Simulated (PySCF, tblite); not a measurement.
# C2H13BrN2Si3: geometry, infrared bands and NMR shifts

Wanted: the infrared bands and NMR shifts of C2H13BrN2Si3 (`CN[Si@H](C[SiH2]Br)[SiH2]N`), by calculation.

Computed with tblite 0.8.0 and PySCF 2.14.0, with density-fitted response routines of our own, on a single molecule in the gas phase. Atoms count from 0, in the outputs and in this text.

### Step 1. The molecule as given

21 atoms, charge 0, multiplicity 1; geometry from: force field or distance geometry start.

Bonds of the start (Å): C0–N1 1.43, N1–Si2 1.77, Si2–C3 1.85, C3–Si4 1.87, Si4–Br5 2.25, Si2–Si6 2.23, Si6–N7 1.78, C0–H8 1.10, C0–H9 1.11, C0–H10 1.12, N1–H11 1.04, Si2–H12 1.47, C3–H13 1.11, C3–H14 1.11, Si4–H15 1.46, Si4–H16 1.47, Si6–H17 1.47, Si6–H18 1.48, N7–H19 1.05, N7–H20 1.03.

### Step 2. Optimising the geometry with GFN2-xTB

The job: settings as JSON, then the geometry in Å.

```
{"job": {"kind": "relax", "xc": "GFN2-xTB", "basis": "xTB"}, "charge": 0, "multiplicity": 1}
C     -1.270300    -2.603400    -0.132100
N     -0.096400    -1.957100     0.356200
Si     0.083300    -0.265100    -0.115200
C      1.284300     0.546800     1.026400
Si     2.793200     1.158700     0.112800
Br     4.347000    -0.466200     0.205200
Si    -1.857700     0.820700    -0.274100
N     -1.905700     2.203100     0.851300
H     -1.808300    -2.002400    -0.882300
H     -0.967900    -3.566300    -0.589300
H     -1.942500    -2.809600     0.739300
H      0.734000    -2.520000     0.068700
H      0.666400    -0.252900    -1.460200
H      0.823300     1.370000     1.613200
H      1.626700    -0.209200     1.765900
H      2.471100     1.473400    -1.281000
H      3.342400     2.322700     0.831800
H     -2.042100     1.293700    -1.649300
H     -2.987000    -0.070400     0.086600
H     -2.320400     3.057800     0.401500
H     -0.982300     2.492600     1.206300
```

The run is started by

```
$ OMP_NUM_THREADS=1 python probes_run.py task.json out
```

The driver reads the jobs from task.json and runs them one after another.

Log:

```text
step      E/eV     max force
  0    -709.32465    2.022
  1    -709.54112    0.761
  2    -709.59338    0.422
  3    -709.63116    0.542
  4    -709.67434    0.722
  5    -709.71998    0.503
  6    -709.74997    0.423
  7    -709.76964    0.333
  8    -709.78468    0.272
  9    -709.79805    0.236
 10    -709.81160    0.245
 11    -709.82471    0.291
 12    -709.83715    0.272
 13    -709.84807    0.264
 14    -709.85614    0.175
 15    -709.86184    0.151
 16    -709.86637    0.182
 17    -709.87134    0.198
 18    -709.87819    0.245
 19    -709.88596    0.285
 20    -709.89331    0.382
 21    -709.90065    0.210
 22    -709.90661    0.159
 23    -709.91098    0.176
 24    -709.91918    0.217
 25    -709.92648    0.238
 26    -709.93303    0.192
 27    -709.93838    0.332
 28    -709.94482    0.216
 29    -709.95239    0.360
 30    -709.96245    0.321
 31    -709.96736    0.217
 32    -709.97137    0.154
 33    -709.97425    0.199
 34    -709.97739    0.157
 35    -709.98114    0.152
 36    -709.98354    0.127
 37    -709.98558    0.103
 38    -709.98758    0.102
 39    -709.98954    0.105
 40    -709.99095    0.098
 41    -709.99202    0.067
 42    -709.99311    0.069
 43    -709.99457    0.104
 44    -709.99673    0.160
 45    -709.99964    0.170
 46    -710.00266    0.129
 47    -710.00538    0.108
 48    -710.00778    0.119
 49    -710.01062    0.171
 50    -710.01388    0.152
 51    -710.01689    0.093
 52    -710.01876    0.162
 53    -710.02100    0.136
 54    -710.02326    0.131
 55    -710.02625    0.101
 56    -710.02795    0.098
 57    -710.02984    0.138
 58    -710.03207    0.099
 59    -710.03461    0.101
 60    -710.03626    0.134
 61    -710.03731    0.135
 62    -710.03823    0.096
 63    -710.03952    0.059
 64    -710.04032    0.065
 65    -710.04122    0.060
 66    -710.04195    0.063
 67    -710.04281    0.072
 68    -710.04371    0.074
 69    -710.04472    0.081
 70    -710.04575    0.058
 71    -710.04693    0.060
 72    -710.04776    0.068
 73    -710.04867    0.063
 74    -710.04940    0.053
 75    -710.05018    0.061
 76    -710.05110    0.062
 77    -710.05218    0.070
 78    -710.05316    0.059
 79    -710.05390    0.050
 80    -710.05447    0.054
 81    -710.05502    0.052
 82    -710.05555    0.056
 83    -710.05605    0.051
 84    -710.05656    0.055
 85    -710.05716    0.064
 86    -710.05803    0.078
 87    -710.05878    0.069
 88    -710.05936    0.074
 89    -710.05984    0.054
 90    -710.06031    0.054
 91    -710.06079    0.057
 92    -710.06123    0.061
 93    -710.06156    0.068
 94    -710.06180    0.057
 95    -710.06199    0.034
 96    -710.06217    0.030
 97    -710.06232    0.041
 98    -710.06246    0.041
 99    -710.06265    0.036
100    -710.06293    0.045
101    -710.06325    0.040
102    -710.06350    0.033
103    -710.06363    0.023
104    -710.06372    0.019
105    -710.06381    0.022
106    -710.06390    0.024
107    -710.06397    0.019
108    -710.06404    0.017
109    -710.06412    0.022
110    -710.06423    0.027
111    -710.06438    0.031
112    -710.06454    0.031
113    -710.06468    0.030
114    -710.06478    0.022
115    -710.06488    0.026
116    -710.06497    0.028
117    -710.06507    0.023
118    -710.06518    0.025
119    -710.06534    0.030
120    -710.06554    0.038
121    -710.06579    0.045
122    -710.06605    0.049
123    -710.06630    0.043
124    -710.06653    0.030
125    -710.06678    0.038
126    -710.06705    0.042
127    -710.06735    0.038
128    -710.06768    0.036
129    -710.06798    0.042
130    -710.06822    0.056
131    -710.06849    0.036
132    -710.06884    0.032
133    -710.06906    0.036
134    -710.06927    0.032
135    -710.06942    0.027
136    -710.06958    0.028
137    -710.06976    0.029
138    -710.06997    0.030
139    -710.07014    0.032
140    -710.07028    0.024
141    -710.07040    0.025
142    -710.07055    0.027
143    -710.07077    0.030
144    -710.07105    0.044
145    -710.07141    0.055
146    -710.07199    0.071
147    -710.07275    0.087
148    -710.07392    0.112
149    -710.07513    0.084
150    -710.07689    0.071
151    -710.07745    0.080
152    -710.07859    0.074
153    -710.07972    0.100
154    -710.08109    0.089
155    -710.08249    0.144
156    -710.08428    0.110
157    -710.08657    0.163
158    -710.08859    0.151
159    -710.09163    0.119
160    -710.09434    0.079
161    -710.09678    0.108
162    -710.09925    0.112
163    -710.10133    0.106
164    -710.10301    0.119
165    -710.10418    0.080
166    -710.10522    0.073
167    -710.10622    0.072
168    -710.10691    0.073
169    -710.10770    0.055
170    -710.10854    0.066
171    -710.10958    0.074
172    -710.11073    0.102
173    -710.11278    0.120
174    -710.11507    0.103
175    -710.11716    0.094
176    -710.11877    0.087
177    -710.12028    0.083
178    -710.12174    0.106
179    -710.12327    0.100
180    -710.12462    0.085
181    -710.12523    0.139
182    -710.12638    0.074
183    -710.12709    0.058
184    -710.12839    0.067
185    -710.12977    0.102
186    -710.13120    0.110
187    -710.13306    0.090
188    -710.13417    0.095
189    -710.13490    0.068
190    -710.13560    0.060
191    -710.13617    0.046
192    -710.13672    0.049
193    -710.13705    0.045
194    -710.13750    0.057
195    -710.13799    0.053
196    -710.13835    0.045
197    -710.13867    0.035
198    -710.13886    0.039
199    -710.13906    0.041
200    -710.13930    0.038
201    -710.13956    0.029
202    -710.13970    0.028
203    -710.13989    0.028
204    -710.14006    0.028
205    -710.14024    0.026
206    -710.14042    0.024
207    -710.14056    0.020
208    -710.14065    0.021
209    -710.14072    0.021
210    -710.14079    0.017
211    -710.14088    0.022
212    -710.14095    0.016
213    -710.14101    0.013
214    -710.14105    0.014
215    -710.14110    0.014
216    -710.14116    0.018
217    -710.14121    0.016
218    -710.14124    0.013
219    -710.14127    0.013
220    -710.14131    0.013
221    -710.14135    0.016
222    -710.14141    0.018
223    -710.14147    0.023
224    -710.14153    0.024
225    -710.14160    0.025
226    -710.14167    0.021
227    -710.14175    0.019
228    -710.14181    0.021
229    -710.14187    0.016
230    -710.14191    0.016
231    -710.14194    0.011
232    -710.14195    0.010
```

The steps of the relaxation: (not every step is listed)

```tsv
step	energy from step 0 (eV)	largest force (eV/Å)
0	0.0000	2.0223
1	-0.2165	0.7609
2	-0.2687	0.4217
3	-0.3065	0.5422
4	-0.3497	0.7225
5	-0.3953	0.5027
6	-0.4253	0.4226
7	-0.4450	0.3333
8	-0.4600	0.2721
29	-0.6277	0.3595
50	-0.6892	0.1520
71	-0.7223	0.0598
92	-0.7366	0.0615
113	-0.7400	0.0300
134	-0.7446	0.0320
155	-0.7578	0.1441
176	-0.7941	0.0867
197	-0.8140	0.0346
218	-0.8166	0.0131
227	-0.8171	0.0189
228	-0.8172	0.0210
229	-0.8172	0.0158
230	-0.8173	0.0160
231	-0.8173	0.0110
232	-0.8173	0.0097
```

Close pairs (by a distance rule), those that changed most:

```tsv
bond	before (Å)	after (Å)	change (Å)
Si2–C3	1.845	1.920	+0.075
Si2–Si6	2.230	2.301	+0.072
Si6–N7	1.783	1.729	-0.054
N1–Si2	1.766	1.719	-0.047
N7–H19	1.051	1.008	-0.043
N1–H11	1.044	1.011	-0.033
C0–H10	1.120	1.091	-0.029
Si2–H12	1.466	1.490	+0.024
```

The end geometry stands in the next job.

### Step 3. Harmonic vibrations with GFN2-xTB

The job: settings as JSON, then the geometry in Å.

```
{"job": {"kind": "ir", "xc": "GFN2-xTB", "basis": "xTB"}, "charge": 0, "multiplicity": 1}
C     -0.872586    -2.641866    -0.330090
N     -0.020388    -1.617066     0.225031
Si    -0.034135     0.003483    -0.347256
C      1.247270     0.913030     0.756451
Si     3.060957     0.672406     0.324884
Br     3.586026    -1.473934     0.609515
Si    -2.168545     0.836716    -0.133040
N     -2.022607     2.418322     0.550255
H     -1.816341    -2.193279    -0.634915
H     -0.424515    -3.124266    -1.204650
H     -1.072618    -3.408006     0.420693
H      0.845780    -2.017716     0.557487
H      0.500140     0.159413    -1.729439
H      1.032489     1.978896     0.683403
H      1.079755     0.637648     1.798844
H      3.377798     0.931374    -1.072437
H      3.980705     1.363268     1.224030
H     -2.835418     1.085967    -1.417057
H     -3.093415    -0.042046     0.613973
H     -2.840034     3.007195     0.569725
H     -1.519240     2.527402     1.416207
```

Log:

```text
mode    cm-1     km/mol
  1      11.5      0.86
  2      20.0      4.55
  3      57.9      4.53
  4      72.1      1.20
  5      84.7      0.49
  6     107.1      2.26
  7     132.8      1.74
  8     145.7      1.01
  9     168.0      0.98
 10     204.3     12.70
 11     214.3      3.79
 12     227.2     17.80
 13     317.3      5.67
 14     398.4      7.54
 15     417.5      9.04
 16     446.1     36.90
 17     485.2     20.85
 18     542.9    102.05
 19     548.0     73.29
 20     593.7     41.26
 21     596.9     64.88
 22     608.7     58.81
 23     652.9     71.50
 24     669.4    436.32
 25     699.1    334.41
 26     719.0    163.35
 27     748.4    248.13
 28     787.2    250.54
 29     816.4    375.50
 30     819.9    200.52
 31     831.5     82.42
 32     848.2    177.42
 33     881.8    138.48
 34    1025.5     15.66
 35    1066.5     28.53
 36    1110.2      3.42
 37    1143.9    113.08
 38    1159.6     70.01
 39    1362.9     70.11
 40    1423.2      1.43
 41    1458.0      1.19
 42    1490.1      2.12
 43    1504.1      1.27
 44    1536.1     43.79
 45    2014.1    278.49
 46    2107.3    429.13
 47    2205.7    327.68
 48    2286.6    340.39
 49    2327.6    211.74
 50    2923.1     51.47
 51    2961.5     36.99
 52    2981.4     32.82
 53    2982.4     25.03
 54    3019.9     39.99
 55    3417.6      1.26
 56    3467.5      0.45
 57    3498.3      5.73
```

Hardware: 1 thread of Arm Neoverse V2, shared host.

Which atoms move in the most intense modes:

```tsv
cm⁻¹	km/mol	atoms
669	436.3	H12 45 %, Si2 14 %, C3 11 %
699	334.4	H18 42 %, H17 21 %
787	250.5	H15 46 %, H16 46 %
816	375.5	H17 18 %, Si2 17 %, H18 16 %, N1 14 %
2014	278.5	H12 96 %
2107	429.1	H18 94 %
2206	327.7	H17 95 %
2287	340.4	H16 91 %
```

### Step 4. Nuclear shieldings: PBE0/pcSseg-1

Settings changed since step 3:

```diff
@@ -1,2 +1,2 @@
-{"job": {"kind": "ir", "xc": "GFN2-xTB", "basis": "xTB"}, "charge": 0, "multiplicity": 1}
+{"job": {"kind": "nmr", "xc": "PBE0", "basis": "pcSseg-1"}, "charge": 0, "multiplicity": 1}
 C     -0.872586    -2.641866    -0.330090
```

Method: GIAO PBE0/pcSseg-1 NMR shielding, non-relativistic, gas phase.

Log:

```text
coarse grid: 79304 points
cycle   1  E = -3634.9546580128  dE = -6.778e-01  |g| = 9.003e-01  |ddm| = 4.174e+00
cycle   2  E = -3634.8999529141  dE =  5.471e-02  |g| = 8.460e-01  |ddm| = 1.378e+00
cycle   3  E = -3635.0364066674  dE = -1.365e-01  |g| = 2.230e-01  |ddm| = 1.036e+00
cycle   4  E = -3635.0468350169  dE = -1.043e-02  |g| = 3.626e-02  |ddm| = 2.274e-01
cycle   5  E = -3635.0470292479  dE = -1.942e-04  |g| = 1.161e-02  |ddm| = 3.486e-02
cycle   6  E = -3635.0470596329  dE = -3.038e-05  |g| = 2.512e-03  |ddm| = 1.134e-02
cycle   7  E = -3635.0470608108  dE = -1.178e-06  |g| = 9.660e-04  |ddm| = 3.342e-03
final grid: 163088 points
cycle   8  E = -3635.0470882513  dE =  1.265e-07  |g| = 1.387e-03  |ddm| = 3.552e-03
cycle   9  E = -3635.0470877516  dE =  4.997e-07  |g| = 2.032e-03  |ddm| = 3.579e-03
cycle  10  E = -3635.0470887061  dE = -9.545e-07  |g| = 1.225e-04  |ddm| = 2.160e-03
cycle  11  E = -3635.0470887097  dE = -3.545e-09  |g| = 9.126e-06  |ddm| = 1.049e-04
cycle  12  E = -3635.0470887097  dE = -1.091e-11  |g| = 5.463e-06  |ddm| = 1.785e-05
converged SCF energy = -3635.0470887097

GIAO shielding tensors (ppm)
atom      isotropic    diamagn.    paramagn.     s11        s22        s33       span
  0 C      153.452     242.738     -89.286    130.765    142.710    186.882     56.117
  1 N      247.453     326.521     -79.069    212.833    240.202    289.323     76.489
  2 Si     377.980     883.545    -505.565    334.683    362.994    436.264    101.581
  3 C      189.194     261.399     -72.205    180.883    181.670    205.029     24.146
  4 Si     357.084     877.573    -520.489    302.639    369.145    399.468     96.829
  5 Br    2751.253    3126.598    -375.345   2586.870   2761.776   2905.113    318.243
  6 Si     403.783     880.749    -476.966    358.505    385.959    466.886    108.381
  7 N      274.758     316.038     -41.280    236.876    261.685    325.712     88.836
  8 H       29.648      29.836      -0.188     24.812     28.912     35.219     10.407
  9 H       28.837      28.229       0.608     23.331     26.975     36.205     12.874
 10 H       28.790      27.922       0.868     23.601     26.175     36.594     12.992
 11 H       30.893      35.588      -4.695     18.078     30.483     44.119     26.041
 12 H       26.363      32.273      -5.910     23.060     25.224     30.804      7.744
 13 H       31.819      33.781      -1.961     24.934     30.145     40.379     15.444
 14 H       31.457      34.383      -2.927     27.440     29.881     37.049      9.608
 15 H       26.294      28.001      -1.707     21.858     24.749     32.275     10.417
 16 H       26.018      26.729      -0.711     20.555     24.716     32.782     12.227
 17 H       26.786      29.768      -2.982     23.532     25.648     31.178      7.646
 18 H       26.505      30.140      -3.635     22.120     25.933     31.462      9.342
 19 H       31.862      28.134       3.728     23.088     27.370     45.127     22.039
 20 H       32.313      32.905      -0.592     23.746     30.661     42.532     18.786
```

Run time: 75 s. Hardware: 1 thread of Arm Neoverse V2, shared host; peak memory 1.2 GiB.

The references, computed at this level on geometries of the same kind, shield at (ppm): 1H TMS 31.72, 13C TMS 186.9, 29Si TMS 349.2, 15N NH3 267.7, 79Br HBr 2622. Their shielding less the atom's gives the shift. The references are single molecules in the gas phase, so shifts against H2O, NH3, PH3, H3PO4 or CFCl3 are not on the usual liquid scales and can be off by tens of ppm. Atoms listed in one row are averaged.

```tsv
atoms	environment	σ (ppm)	δ (ppm)	δ scaled to CDCl3
C0	methyl carbon bonded to N	153.5	33.5	30.8
C3	sp3 CH2 bonded to 2 Si	189.2	-2.3	-4.1
H16	hydrogen on a silicon bonded to C, Br	26.02	5.70	–
H15	hydrogen on a silicon bonded to C, Br	26.29	5.42	–
H12	hydrogen on a silicon bonded to C, N, Si	26.36	5.35	–
H18	hydrogen on a silicon bonded to N, Si	26.51	5.21	–
H17	hydrogen on a silicon bonded to N, Si	26.79	4.93	–
H8, H9, H10	hydrogen on a methyl carbon bonded to N	29.09	2.63	2.58
H11	hydrogen on a nitrogen bonded to C, Si	30.89	0.82	–
H14	hydrogen on an sp3 CH2 bonded to 2 Si	31.46	0.26	0.35
H13	hydrogen on an sp3 CH2 bonded to 2 Si	31.82	-0.10	0.01
H19, H20	hydrogen on a nitrogen bonded to Si	32.09	-0.37	–
N1	nitrogen bonded to C, Si, H	247.5	20.3	–
N7	nitrogen bonded to Si, 2 H	274.8	-7.0	–
Si4	silicon bonded to C, Br, 2 H	357.1	-7.9	–
Si2	silicon bonded to C, N, Si, H	378.0	-28.8	–
Si6	silicon bonded to N, Si, 2 H	403.8	-54.6	–
Br5	bromine bonded to Si	2751	-129	–
```

The scaled column applies a straight-line fit of computed shieldings to shifts measured in CDCl3, with any fitted terms for Cl, Br or S neighbours (root-mean-square error 0.16 ppm for H, 1.9 ppm for C).

Charges from the same density, by scheme (e):

```tsv
atoms	Mulliken	IAO	Hirshfeld	ESP fit
C0	-0.10	-0.29	-0.07	-0.07
N1	-0.69	-0.68	-0.25	-0.73
Si2	0.62	0.75	0.30	0.44
C3	-0.89	-0.83	-0.25	-0.42
Si4	0.74	0.75	0.34	0.25
Br5	-0.40	-0.28	-0.11	-0.19
Si6	0.46	0.59	0.27	0.59
N7	-0.64	-0.84	-0.32	-1.07
```

Mayer bond orders: C0–N1 0.98, N1–Si2 1.01, Si2–C3 0.88, C3–Si4 0.94, Si4–Br5 0.87, Si2–Si6 0.90, Si6–N7 1.03.

### Step 5. What came out

| quantity | value |
| --- | --- |
| strongest single infrared mode (GFN2-xTB) | 669 cm⁻¹, 436 km/mol |
| zero-point energy (GFN2-xTB) | 93.4 kcal/mol |
| 13C shifts against TMS (PBE0/pcSseg-1) | 33.5, -2.3 ppm |
| 1H shifts against TMS (PBE0/pcSseg-1, means over atoms taken as alike) | 5.70, 5.42, 5.35, 5.21, 4.93, 2.63, 0.82, 0.26, -0.10, -0.37 ppm |
| 15N shifts against NH3 (PBE0/pcSseg-1) | 20.3, -7.0 ppm |
| 29Si shifts against TMS (PBE0/pcSseg-1) | -7.9, -28.8, -54.6 ppm |
| 79Br shifts against HBr (PBE0/pcSseg-1) | -129 ppm |

What this shows: Over 232 steps the energy fell by 0.817 eV; of the close pairs, Si2–C3 changed most, 1.845 to 1.920 Å. No mode is imaginary among the 57: a minimum at this level. The strongest single mode, at 669 cm⁻¹, has its largest shares on H12, Si2 and C3 (the list is cut at 3 atoms). GFN2-xTB is a fitted tight-binding method: band positions and strengths are rough. Its intensities can rank the bands wrongly. C0 (methyl carbon bonded to N) lies farthest downfield among carbon, at 33.5 ppm; pulled downfield by the heteroatom. At PBE0/pcSseg-1: The largest span, 318 ppm, is at Br5, where the paramagnetic term is -375 ppm. Spin-orbit coupling is left out, which matters for shieldings and couplings at and beside the heavy atoms.
